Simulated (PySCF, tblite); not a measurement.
# C5H9BF2O: geometry, infrared bands and NMR shifts

Aim: predict the infrared bands and NMR shifts of C5H9BF2O (`C[C@@H]1OC[C@@]1(C)B(F)F`).

Computed with tblite 0.8.0 and PySCF 2.14.0, with density-fitted response routines of our own, on a single molecule in the gas phase. Atoms are numbered from 0 throughout.

## Step 1: The molecule as given

18 atoms, charge 0, multiplicity 1; geometry from: force field or distance geometry start.

Bonds of the start (Å): C0–C1 1.48, C1–O2 1.40, O2–C3 1.41, C3–C4 1.51, C4–C5 1.51, C4–B6 1.55, B6–F7 1.46, B6–F8 1.45, C4–C1 1.52, C0–H9 1.09, C0–H10 1.12, C0–H11 1.12, C1–H12 1.14, C3–H13 1.13, C3–H14 1.10, C5–H15 1.12, C5–H16 1.11, C5–H17 1.11.

## Step 2: Relaxing the molecule with GFN2-xTB

The job: settings as JSON, then the geometry in Å.

```
{"job": {"kind": "relax", "xc": "GFN2-xTB", "basis": "xTB"}, "charge": 0, "multiplicity": 1}
C      1.703600     0.539800    -0.734800
C      0.932900    -0.280300     0.230100
O      0.613500    -1.594800    -0.133800
C     -0.477200    -1.414400     0.740300
C     -0.562900    -0.024800     0.163100
C     -1.159300    -0.052700    -1.218700
B     -0.981700     1.132300     1.112000
F     -1.193800     0.872000     2.530200
F     -0.589600     2.490700     0.793500
H      2.485500     0.012600    -1.278200
H      2.200000     1.347500    -0.146500
H      1.056500     1.106900    -1.455200
H      1.324700    -0.328900     1.294500
H     -0.051700    -1.458500     1.781700
H     -1.348300    -2.055000     0.565500
H     -1.807900    -0.959100    -1.262500
H     -1.734600     0.867300    -1.457200
H     -0.418400    -0.194200    -2.034200
```

The run is started by

```sh
$ OMP_NUM_THREADS=1 python probes_run.py task.json out
```

One launch serves the whole session: the jobs run in the order shown.

The log of the run:

```text
step      E/eV     max force
  0    -818.06138    3.739
  1    -818.84025    2.081
  2    -819.07928    2.030
  3    -819.17818    0.858
  4    -819.32224    0.833
  5    -819.38128    0.893
  6    -819.42973    0.530
  7    -819.46974    0.453
  8    -819.50592    0.455
  9    -819.53569    0.444
 10    -819.56344    0.441
 11    -819.59002    0.341
 12    -819.61333    0.359
 13    -819.63380    0.389
 14    -819.65487    0.387
 15    -819.68267    0.429
 16    -819.72030    0.421
 17    -819.75624    0.421
 18    -819.78295    0.429
 19    -819.80369    0.307
 20    -819.81960    0.295
 21    -819.83416    0.404
 22    -819.84659    0.218
 23    -819.85588    0.228
 24    -819.86302    0.225
 25    -819.86995    0.241
 26    -819.87939    0.200
 27    -819.88683    0.164
 28    -819.89277    0.169
 29    -819.89823    0.189
 30    -819.90479    0.312
 31    -819.91323    0.266
 32    -819.92744    0.306
 33    -819.93540    0.193
 34    -819.94408    0.229
 35    -819.95150    0.255
 36    -819.95671    0.221
 37    -819.96214    0.155
 38    -819.96553    0.122
 39    -819.96797    0.109
 40    -819.96968    0.080
 41    -819.97062    0.077
 42    -819.97151    0.075
 43    -819.97242    0.076
 44    -819.97325    0.067
 45    -819.97395    0.072
 46    -819.97468    0.069
 47    -819.97553    0.077
 48    -819.97636    0.072
 49    -819.97692    0.049
 50    -819.97724    0.040
 51    -819.97749    0.041
 52    -819.97777    0.037
 53    -819.97808    0.038
 54    -819.97839    0.042
 55    -819.97869    0.041
 56    -819.97904    0.046
 57    -819.97953    0.051
 58    -819.98033    0.065
 59    -819.98166    0.093
 60    -819.98369    0.106
 61    -819.98608    0.125
 62    -819.98731    0.334
 63    -819.99056    0.158
 64    -819.99233    0.097
 65    -819.99412    0.083
 66    -819.99537    0.075
 67    -819.99626    0.069
 68    -819.99707    0.069
 69    -819.99773    0.074
 70    -819.99869    0.080
 71    -819.99976    0.096
 72    -820.00125    0.092
 73    -820.00288    0.110
 74    -820.00480    0.110
 75    -820.00690    0.135
 76    -820.01016    0.137
 77    -820.01287    0.188
 78    -820.01784    0.115
 79    -820.02035    0.109
 80    -820.02263    0.109
 81    -820.02525    0.114
 82    -820.02938    0.152
 83    -820.03149    0.159
 84    -820.03431    0.150
 85    -820.03654    0.129
 86    -820.04037    0.113
 87    -820.04280    0.118
 88    -820.04631    0.117
 89    -820.04823    0.117
 90    -820.04941    0.143
 91    -820.05049    0.076
 92    -820.05099    0.068
 93    -820.05164    0.057
 94    -820.05233    0.074
 95    -820.05335    0.096
 96    -820.05424    0.087
 97    -820.05509    0.062
 98    -820.05591    0.081
 99    -820.05672    0.089
100    -820.05739    0.074
101    -820.05792    0.050
102    -820.05838    0.045
103    -820.05879    0.075
104    -820.05919    0.053
105    -820.05959    0.036
106    -820.05992    0.041
107    -820.06009    0.031
108    -820.06020    0.027
109    -820.06027    0.021
110    -820.06038    0.027
111    -820.06054    0.031
112    -820.06068    0.027
113    -820.06077    0.019
114    -820.06083    0.018
115    -820.06091    0.029
116    -820.06103    0.038
117    -820.06116    0.031
118    -820.06125    0.018
119    -820.06130    0.019
120    -820.06135    0.015
121    -820.06141    0.022
122    -820.06147    0.017
123    -820.06150    0.013
124    -820.06153    0.013
125    -820.06157    0.016
126    -820.06162    0.021
127    -820.06166    0.024
128    -820.06170    0.021
129    -820.06175    0.021
130    -820.06180    0.021
131    -820.06186    0.017
132    -820.06190    0.014
133    -820.06193    0.013
134    -820.06195    0.016
135    -820.06197    0.012
136    -820.06199    0.005
```

Hardware: 1 thread of Arm Neoverse V1, shared host.

Along the way: (not every step is listed)

```
step  energy from step 0 (eV)  largest force (eV/Å)
   0                   0.0000                3.7389
   1                  -0.7789                2.0815
   2                  -1.0179                2.0297
   3                  -1.1168                0.8584
   4                  -1.2609                0.8329
   5                  -1.3199                0.8931
   6                  -1.3683                0.5296
   7                  -1.4084                0.4530
   8                  -1.4445                0.4554
  20                  -1.7582                0.2950
  32                  -1.8661                0.3058
  44                  -1.9119                0.0667
  56                  -1.9177                0.0461
  68                  -1.9357                0.0693
  80                  -1.9613                0.1089
  92                  -1.9896                0.0683
 104                  -1.9978                0.0530
 116                  -1.9996                0.0379
 128                  -2.0003                0.0211
 131                  -2.0005                0.0166
 132                  -2.0005                0.0142
 133                  -2.0005                0.0130
 134                  -2.0006                0.0156
 135                  -2.0006                0.0121
 136                  -2.0006                0.0052
```

Distances of close pairs at the start and the end, largest changes first:

```
  bond  before (Å)  after (Å)  change (Å)
 B6–F7       1.457      1.316      -0.141
 B6–F8       1.449      1.318      -0.132
 C1–C4       1.519      1.570      +0.051
 C3–C4       1.507      1.544      +0.037
C0–H11       1.122      1.085      -0.037
C1–H12       1.135      1.100      -0.036
 C0–C1       1.482      1.516      +0.033
C3–H13       1.126      1.094      -0.032
```

The final coordinates are the input of the step that follows.

## Step 3: Infrared spectrum with GFN2-xTB

The job: settings as JSON, then the geometry in Å.

```
{"job": {"kind": "ir", "xc": "GFN2-xTB", "basis": "xTB"}, "charge": 0, "multiplicity": 1}
C      1.810633     0.335151    -0.951253
C      1.041189    -0.077193     0.287915
O      1.007722    -1.487819     0.510261
C     -0.412417    -1.505378     0.623558
C     -0.526681    -0.006872     0.268523
C     -1.154298     0.250758    -1.101472
B     -1.086757     0.958122     1.390901
F     -1.174143     0.618565     2.659798
F     -1.449063     2.200948     1.145637
H      2.866473     0.131524    -0.792286
H      1.676029     1.397512    -1.134363
H      1.483561    -0.228936    -1.818687
H      1.467273     0.431292     1.164966
H     -0.730959    -1.766283     1.637059
H     -0.869882    -2.190187    -0.095089
H     -2.229248     0.092192    -1.042027
H     -0.977952     1.277017    -1.412979
H     -0.750241    -0.424096    -1.850677
```

The log of the run:

```text
mode    cm-1     km/mol
  1      11.8      0.61
  2      50.7      4.53
  3     105.3      3.27
  4     156.6      0.39
  5     173.6      0.50
  6     212.2      0.15
  7     290.3      4.61
  8     296.5      4.37
  9     336.6      3.60
 10     390.0      4.00
 11     420.9     11.10
 12     506.6      4.14
 13     568.2     71.99
 14     601.1      7.72
 15     771.9      0.75
 16     861.7     13.52
 17     933.2     16.58
 18     941.5      6.92
 19     957.9      2.40
 20    1037.4     21.70
 21    1067.4     45.79
 22    1085.2     27.04
 23    1109.3     42.82
 24    1124.1     12.38
 25    1149.5     83.98
 26    1155.7     85.88
 27    1209.6     17.32
 28    1238.5     15.82
 29    1266.2     76.71
 30    1281.5    312.10
 31    1297.7    222.37
 32    1332.6     49.72
 33    1389.4     13.16
 34    1406.7      4.40
 35    1463.9      5.01
 36    1475.4      0.61
 37    1482.7      3.23
 38    1492.8      7.74
 39    1505.4      8.82
 40    2861.1     64.80
 41    2928.9     39.46
 42    2951.5     44.15
 43    3030.2     25.43
 44    3044.1      5.82
 45    3045.7      8.19
 46    3046.9     21.27
 47    3049.9     30.88
 48    3066.4     24.00
```

The strongest bands and the atoms that carry them (share of the mass-weighted mode):

```
cm⁻¹  km/mol                                 atoms
 568    72.0                               B6 75 %
1150    84.0            C4 25 %, C1 14 %, H16 11 %
1156    85.9                      C1 23 %, B6 12 %
1266    76.7  H14 22 %, H13 22 %, C3 21 %, B6 19 %
1282   312.1                               B6 55 %
1298   222.4            B6 39 %, C4 25 %, H12 12 %
1333    49.7                     H12 57 %, C1 17 %
2861    64.8                              H12 93 %
```

## Step 4: Shielding tensors: PBE0/pcSseg-1

The job, as its differences from that of step 3:

```diff
@@ -1,2 +1,2 @@
-{"job": {"kind": "ir", "xc": "GFN2-xTB", "basis": "xTB"}, "charge": 0, "multiplicity": 1}
+{"job": {"kind": "nmr", "xc": "PBE0", "basis": "pcSseg-1"}, "charge": 0, "multiplicity": 1}
 C      1.810633     0.335151    -0.951253
```

Method: GIAO PBE0/pcSseg-1 NMR shielding, non-relativistic, gas phase.

The log of the run:

```text
coarse grid: 15360 points
cycle   1  E = -495.0164402699  dE =  1.181e+00  |g| = 8.435e-01  |ddm| = 3.691e+00
cycle   2  E = -494.8933908022  dE =  1.230e-01  |g| = 1.226e+00  |ddm| = 1.474e+00
cycle   3  E = -495.1409963854  dE = -2.476e-01  |g| = 1.062e-01  |ddm| = 9.678e-01
cycle   4  E = -495.1429608716  dE = -1.964e-03  |g| = 4.489e-02  |ddm| = 1.047e-01
cycle   5  E = -495.1433503745  dE = -3.895e-04  |g| = 8.866e-03  |ddm| = 4.073e-02
cycle   6  E = -495.1433617133  dE = -1.134e-05  |g| = 3.394e-03  |ddm| = 8.345e-03
cycle   7  E = -495.1433637625  dE = -2.049e-06  |g| = 4.737e-04  |ddm| = 2.562e-03
final grid: 150016 points
cycle   8  E = -495.2178655344  dE = -7.475e-05  |g| = 1.259e-02  |ddm| = 3.474e-02
cycle   9  E = -495.2178329222  dE =  3.261e-05  |g| = 1.835e-02  |ddm| = 2.096e-02
cycle  10  E = -495.2178968382  dE = -6.392e-05  |g| = 1.649e-03  |ddm| = 1.324e-02
cycle  11  E = -495.2178973642  dE = -5.260e-07  |g| = 2.682e-04  |ddm| = 1.551e-03
cycle  12  E = -495.2178973787  dE = -1.445e-08  |g| = 6.971e-05  |ddm| = 3.209e-04
cycle  13  E = -495.2178973797  dE = -9.736e-10  |g| = 2.171e-05  |ddm| = 9.139e-05
converged SCF energy = -495.2178973797

GIAO shielding tensors (ppm)
atom      isotropic    diamagn.    paramagn.     s11        s22        s33       span
  0 C      167.086     248.576     -81.490    151.250    165.667    184.341     33.091
  1 C      105.140     247.023    -141.883     73.376     92.668    149.375     75.999
  2 O      301.372     399.228     -97.856    233.050    293.185    377.880    144.830
  3 C      109.351     247.305    -137.955     86.369     94.609    147.075     60.706
  4 C      156.810     256.217     -99.407    141.431    151.582    177.417     35.986
  5 C      170.205     246.300     -76.095    155.720    171.704    183.191     27.471
  6 B       72.919     194.713    -121.794     49.375     79.262     90.119     40.744
  7 F      246.257     468.563    -222.306     76.673    289.354    372.745    296.072
  8 F      250.343     468.670    -218.327     79.005    289.615    382.409    303.404
  9 H       30.172      28.476       1.695     26.156     27.515     36.844     10.688
 10 H       30.920      30.679       0.241     26.765     28.945     37.051     10.285
 11 H       30.130      30.924      -0.794     25.886     30.357     34.148      8.262
 12 H       26.714      32.337      -5.623     24.522     27.245     28.375      3.853
 13 H       26.600      30.691      -4.091     24.112     25.833     29.856      5.744
 14 H       27.586      30.899      -3.313     24.630     26.122     32.005      7.375
 15 H       30.625      29.735       0.889     26.185     28.534     37.155     10.971
 16 H       30.426      30.893      -0.466     26.853     27.934     36.492      9.639
 17 H       30.121      31.273      -1.152     25.766     29.178     35.419      9.653
```

It took 30 s on 1 thread of Arm Neoverse V1, shared host; peak memory 0.98 GiB.

Shifts follow as δ = σ(reference) − σ, with reference shieldings (ppm) from runs at the same level and on the same kind of geometry: ¹H TMS 31.72, ¹³C TMS 186.9, ¹⁹F CFCl3 170.9, ¹⁷O H2O 336.1, ¹¹B BF3·OEt2 100.1. The references are single molecules in the gas phase, so shifts against H2O, NH3, PH3, H3PO4 or CFCl3 are not on the usual liquid scales and can be off by tens of ppm. Atoms listed in one row are averaged.

```
        atoms                               environment  σ (ppm)  δ (ppm)  δ scaled to CDCl3
           C1                        sp3 CH bonded to O    105.1     81.8               77.9
           C3                       sp3 CH2 bonded to O    109.4     77.6               73.8
           C4  fully substituted sp3 carbon bonded to B    156.8     30.1               27.5
           C0                             methyl carbon    167.1     19.8               17.4
           C5                             methyl carbon    170.2     16.7               14.4
          H13        hydrogen on an sp3 CH2 bonded to O    26.60     5.12               4.93
          H12         hydrogen on an sp3 CH bonded to O    26.71     5.00               4.82
          H14        hydrogen on an sp3 CH2 bonded to O    27.59     4.13               4.00
H15, H16, H17               hydrogen on a methyl carbon    30.39     1.33               1.36
 H9, H10, H11               hydrogen on a methyl carbon    30.41     1.31               1.34
           O2                              ether oxygen    301.4     34.7                  –
           B6                    boron bonded to C, 2 F     72.9     27.1                  –
       F7, F8                      fluorine bonded to B    248.3    -77.4                  –
```

The scaled column applies a straight-line fit of computed shieldings to shifts measured in CDCl3, and one for carbons that bear F (root-mean-square error 0.16 ppm for H, 1.9 ppm for C).

The run also stored atomic charges by several schemes (e):

```
 atoms  Mulliken    IAO  Hirshfeld  ESP fit
    C0     -0.20  -0.43      -0.12    -0.55
    C1      0.12   0.12       0.06     0.52
    O2     -0.50  -0.43      -0.17    -0.49
    C3      0.24  -0.04       0.00     0.20
    C4     -0.80  -0.18      -0.07    -0.15
    C5     -0.14  -0.41      -0.12    -0.65
    B6      0.82   0.72       0.31     0.72
F7, F8     -0.28  -0.31      -0.14    -0.31
```

Mayer bond orders: C0–C1 1.05, C1–O2 0.93, O2–C3 0.94, C3–C4 0.99, C4–C5 1.03, C4–B6 0.88, B6–F7 1.13, B6–F8 1.13, C4–C1 0.94.

Ring of atoms C1, O2, C3, C4: NICS(0) -0.3, NICS(1) 1.4, NICS(1)zz 4.4 ppm (means of both faces).

## Step 5: Summary of results

| quantity | value |
| --- | --- |
| strongest single infrared mode (GFN2-xTB) | 1282 cm⁻¹, 312 km/mol |
| zero-point energy (GFN2-xTB) | 87.5 kcal/mol |
| ¹³C shifts against TMS (PBE0/pcSseg-1) | 81.8, 77.6, 30.1, 19.8, 16.7 ppm |
| ¹H shifts against TMS (PBE0/pcSseg-1, means over atoms taken as alike) | 5.12, 5.00, 4.13, 1.33, 1.31 ppm |
| ¹⁷O shifts against H2O (PBE0/pcSseg-1) | 34.7 ppm |
| ¹¹B shifts against BF3·OEt2 (PBE0/pcSseg-1) | 27.1 ppm |
| ¹⁹F shifts against CFCl3 (PBE0/pcSseg-1, means over atoms taken as alike) | -77.4 ppm |

In words: Relaxing lowered the energy by 2.001 eV in 136 steps; the close pair that moved most is B6–F7, from 1.457 to 1.316 Å. No mode is imaginary among the 48: a minimum at this level. The strongest single mode, at 1282 cm⁻¹, moves mainly B6. Unscaled tight-binding wavenumbers are off by several per cent, some by more. Its intensities can rank the bands wrongly. At PBE0/pcSseg-1: The widest tensor belongs to F7, F8: span 300 ppm, with a paramagnetic part of -220 ppm.
